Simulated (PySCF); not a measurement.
# C₇H₇FO: reorganisation energies

Wanted: reorganisation energies for C₇H₇FO (`F[C@H]1COC2=C1C=CC2`).

Programs: PySCF 2.14.0, with routines of our own; each step states its level. All values are computed. Atoms count from 0.

## Step 1: The starting structure

16 atoms, charge 0, multiplicity 1; geometry from: GFN2-xTB.

## Step 2: Geometry optimisation at PBE/def2-SV(P)

The job: settings as JSON, then the geometry in Å.

```
{"job": {"xc": "PBE", "basis": "def2-SV(P)", "grid": 1, "kind": "geom"}, "charge": 0, "multiplicity": 1}
F     -2.015166     1.761770    -0.301407
C     -1.573721     0.620502     0.356635
C     -1.994392    -0.642756    -0.441260
O     -0.812350    -1.328570    -0.876531
C      0.227142    -0.619754    -0.387394
C     -0.091288     0.475461     0.332920
C      1.119428     1.107015     0.793282
C      2.162385     0.382232     0.354610
C      1.698271    -0.803149    -0.452359
H     -2.024737     0.674882     1.353710
H     -2.581133    -1.335785     0.166247
H     -2.573224    -0.353014    -1.322007
H      1.154600     2.005123     1.380632
H      3.203192     0.583154     0.524518
H      2.019628    -1.750138    -0.017186
H      2.073766    -0.768030    -1.475820
```

On the command line:

```
$ OMP_NUM_THREADS=1 python excited_run.py task.json out
```

This one command runs all jobs of the session in turn.

What it wrote:

```text
step   0  E = -445.09831231  max force = 0.018514
step   1  E = -445.10332754  max force = 0.002978
step   2  E = -445.10341507  max force = 0.000879
step   3  E = -445.10349426  max force = 0.002247
step   4  E = -445.10359648  max force = 0.003409
step   5  E = -445.10368236  max force = 0.003484
step   6  E = -445.10373754  max force = 0.001498
step   7  E = -445.10376081  max force = 0.001708
step   8  E = -445.10377799  max force = 0.000946
step   9  E = -445.10379899  max force = 0.000836
step  10  E = -445.10380778  max force = 0.001366
step  11  E = -445.10381238  max force = 0.001180
step  12  E = -445.10381637  max force = 0.000552
step  13  E = -445.10381805  max force = 0.000623
step  14  E = -445.10382058  max force = 0.000535
step  15  E = -445.10382366  max force = 0.000344
optimisation converged
```

It took 4.3 min on 1 thread of Arm Neoverse N1, shared host; peak memory 0.6 GiB.

Along the way:

```csv
step,energy from step 0 (eV),largest force component (eV/Å)
0,0.0000,0.9520
1,-0.1365,0.1531
2,-0.1389,0.0452
3,-0.1410,0.1155
4,-0.1438,0.1753
5,-0.1461,0.1792
6,-0.1476,0.0770
7,-0.1483,0.0878
8,-0.1487,0.0486
9,-0.1493,0.0430
10,-0.1495,0.0702
11,-0.1497,0.0607
12,-0.1498,0.0284
13,-0.1498,0.0320
14,-0.1499,0.0275
15,-0.1500,0.0177
```

Close pairs (by a distance rule), those that changed most:

```csv
bond,before (Å),after (Å),change (Å)
C6–H12,1.074,1.101,+0.027
C7–H13,1.074,1.100,+0.026
C8–H14,1.091,1.115,+0.025
C8–H15,1.091,1.115,+0.025
C6–C7,1.344,1.368,+0.024
C2–O3,1.434,1.458,+0.024
C5–C6,1.441,1.463,+0.022
C2–H10,1.093,1.112,+0.020
```

The next job starts from the end point, and lists it.

```
                         at the end point                value
  point group (found at 0.08 Å tolerance)                   C1
rotational constants (GHz, main isotopes)  2.978, 1.524, 1.104
                        dipole moment (D)                 1.60
```

## Step 3: Relaxation after adding or removing an electron (C₇H₇FO+ (doublet)): UKS PBE/def2-SV(P)

The job: settings as JSON, then the geometry in Å.

```
{"job": {"kind": "ionopt", "ions": [1], "xc": "PBE", "basis": "def2-SV(P)", "grid": 1}, "charge": 1, "multiplicity": 2}
F     -1.645582     2.228293    -0.194554
C     -1.355130     1.045520     0.512598
C     -1.865588    -0.197364    -0.270742
O     -0.723253    -0.850489    -0.898322
C      0.349057    -0.277398    -0.315072
C      0.107911     0.750803     0.548328
C      1.394641     1.250112     1.034128
C      2.396484     0.507463     0.472474
C      1.813693    -0.549838    -0.456271
H     -1.862974     1.152167     1.497711
H     -2.337220    -0.941828     0.407637
H     -2.582190     0.096369    -1.065076
H      1.533441     2.084088     1.738760
H      3.475919     0.626103     0.646792
H      2.085988    -1.587620    -0.151818
H      2.161402    -0.431299    -1.509391
```

Method: UKS PBE/def2-SV(P) geometry optimisation of the ion from the geometry of its parent, gas phase.

What it wrote:

```text
step       E/Eh        max force   <S^2>
  0    -444.82257247   0.059323   0.7549
  1    -444.82624834   0.033236   0.7564
  2    -444.83044548   0.025170   0.7561
  3    -444.83324918   0.006736   0.7564
  4    -444.83382165   0.004656   0.7563
  5    -444.83391336   0.002966   0.7563
  6    -444.83396744   0.000668   0.7563
  7    -444.83397774   0.000354   0.7563
optimisation converged
```

It took 3.8 min on 1 thread of Arm Neoverse N1, shared host; peak memory 0.6 GiB.

From this job:

```csv
quantity,value
geometry moved (RMSD),0.077 Å
⟨S²⟩,0.756
```

Bonds of the start that changed most:

```
 bond  start (Å)  end (Å)
O3–C4      1.349    1.297
C5–C6      1.463    1.414
C4–C5      1.364    1.411
C6–C7      1.368    1.407
C2–O3      1.458    1.492
F0–C1      1.408    1.379
```

Mulliken spin populations:

F0 0.02; C1 -0.02; C2 0.00; O3 0.16; C4 0.14; C5 0.28; C6 -0.04; C7 0.52; C8 -0.04; H9 0.01; H10 0.00; H11 0.00; H12 0.00; H13 -0.03; H14 0.00; H15 0.00

Orbitals, density, ELF and potential are computed afterwards from the orbital file.

ELF in a plane through or near 10 of the atoms.

Values, 10 rows by 14 columns:
```
0.00 0.00 0.00 0.00 0.00 0.00 0.00 0.00 0.00 0.00 0.00 0.00 0.00 0.00
0.00 0.00 0.00 0.00 0.00 0.03 0.01 0.00 0.00 0.00 0.00 0.00 0.00 0.00
0.00 0.00 0.00 0.00 0.36 1.00 0.97 0.01 0.00 0.00 0.00 0.00 0.00 0.00
0.00 0.00 0.13 0.15 0.09 0.85 0.67 0.20 0.21 0.29 0.03 0.00 0.00 0.00
0.00 0.00 0.99 1.00 0.43 0.87 0.85 0.39 0.68 0.23 0.14 0.00 0.00 0.00
0.00 0.00 0.41 0.63 0.74 0.73 0.52 0.85 0.18 0.65 0.38 0.03 0.00 0.00
0.00 0.00 0.00 0.04 0.61 0.23 0.81 0.80 0.29 0.38 0.56 0.08 0.00 0.00
0.00 0.00 0.00 0.02 0.14 0.17 0.02 0.58 0.85 0.07 0.02 0.00 0.00 0.00
0.00 0.00 0.00 0.00 0.00 0.00 0.00 0.01 0.02 0.00 0.00 0.00 0.00 0.00
0.00 0.00 0.00 0.00 0.00 0.00 0.00 0.00 0.00 0.00 0.00 0.00 0.00 0.00
```
The map spans 11.7 Å across and 10.1 Å up, centred on the molecule. Atoms in the plane (x, y in Å): C1 (1.6, 0.8), C2 (2.1, -0.7), O3 (0.8, -1.5), C4 (-0.2, -0.7), C5 (0.1, 0.6), C6 (-1.1, 1.3), C7 (-2.2, 0.4), C8 (-1.7, -1.0), H12 (-1.3, 2.4), H13 (-3.3, 0.6).

On the surface of density 0.002 e/bohr³ the electrostatic potential runs from 2.61 V near F0 to 5.58 V near H10.

The spin density lies nearest to C7 34 %; C5 21 %; O3 14 %; C4 13 %.

## Step 4: Reorganisation energies: UKS PBE/def2-SV(P)

The job, as its differences from that of step 3:

```diff
@@ -1,2 +1,2 @@
-{"job": {"kind": "ionopt", "ions": [1], "xc": "PBE", "basis": "def2-SV(P)", "grid": 1}, "charge": 1, "multiplicity": 2}
+{"job": {"kind": "reorg", "ions": [1, -1], "xc": "PBE", "basis": "def2-SV(P)", "grid": 1}, "charge": 0, "multiplicity": 1}
 F     -1.645582     2.228293    -0.194554
```

Level: UKS PBE/def2-SV(P) four-point reorganisation energy, gas phase.

What it wrote:

```text
final grid: 64048 points
cycle   1  E = -444.9805329806  dE =  1.161e+00  |g| = 7.745e-01  |ddm| = 4.647e+00
cycle   2  E = -444.7282920936  dE =  2.522e-01  |g| = 1.404e+00  |ddm| = 2.918e+00
cycle   3  E = -445.0946738244  dE = -3.664e-01  |g| = 1.963e-01  |ddm| = 2.023e+00
cycle   4  E = -445.1019732970  dE = -7.299e-03  |g| = 8.532e-02  |ddm| = 3.311e-01
cycle   5  E = -445.1032241791  dE = -1.251e-03  |g| = 4.768e-02  |ddm| = 1.511e-01
cycle   6  E = -445.1038028865  dE = -5.787e-04  |g| = 9.026e-03  |ddm| = 6.864e-02
cycle   7  E = -445.1038206005  dE = -1.771e-05  |g| = 3.493e-03  |ddm| = 1.539e-02
cycle   8  E = -445.1038233919  dE = -2.791e-06  |g| = 9.788e-04  |ddm| = 4.429e-03
cycle   9  E = -445.1038236309  dE = -2.390e-07  |g| = 3.166e-04  |ddm| = 1.420e-03
cycle  10  E = -445.1038236576  dE = -2.669e-08  |g| = 8.537e-05  |ddm| = 4.688e-04
cycle  11  E = -445.1038236580  dE = -4.134e-10  |g| = 7.714e-05  |ddm| = 1.543e-04
cycle  12  E = -445.1038236592  dE = -1.226e-09  |g| = 8.073e-06  |ddm| = 7.659e-05
cycle  13  E = -445.1038236592  dE = -1.273e-11  |g| = 4.024e-06  |ddm| = 1.686e-05
converged SCF energy = -445.1038236592

hole transfer: vertical 7.5790 eV, relaxation of the ion converged
  adiabatic 7.3429 eV, lambda(ion) 0.2361, lambda(parent) 0.2503, total 0.4864 eV

electron transfer: vertical -1.3872 eV, relaxation of the ion skipped
```

Wall time 45 s (1 thread of Arm Neoverse N1, shared host); peak memory 0.6 GiB.

## Step 5: Outcome

| quantity | value |
| --- | --- |
| point group | C1 |
| rotational constants (main isotopes) | 2.98, 1.52, 1.10 GHz |
| geometry moved (RMSD) (step 3, UKS PBE/def2-SV(P)) | 0.077 Å |
| hole reorganisation energy (step 4, UKS PBE/def2-SV(P)) | 0.4864 eV |

**Reading.** Relaxing lowered the energy by 0.150 eV in 15 steps; the close pair that moved most is C6–H12, from 1.074 to 1.101 Å. No frequency check was run at this level, so the end point may be a saddle. In step 3 (relaxation after adding or removing an electron), among the bonds O3–C4 changes most, from 1.349 to 1.297 Å.
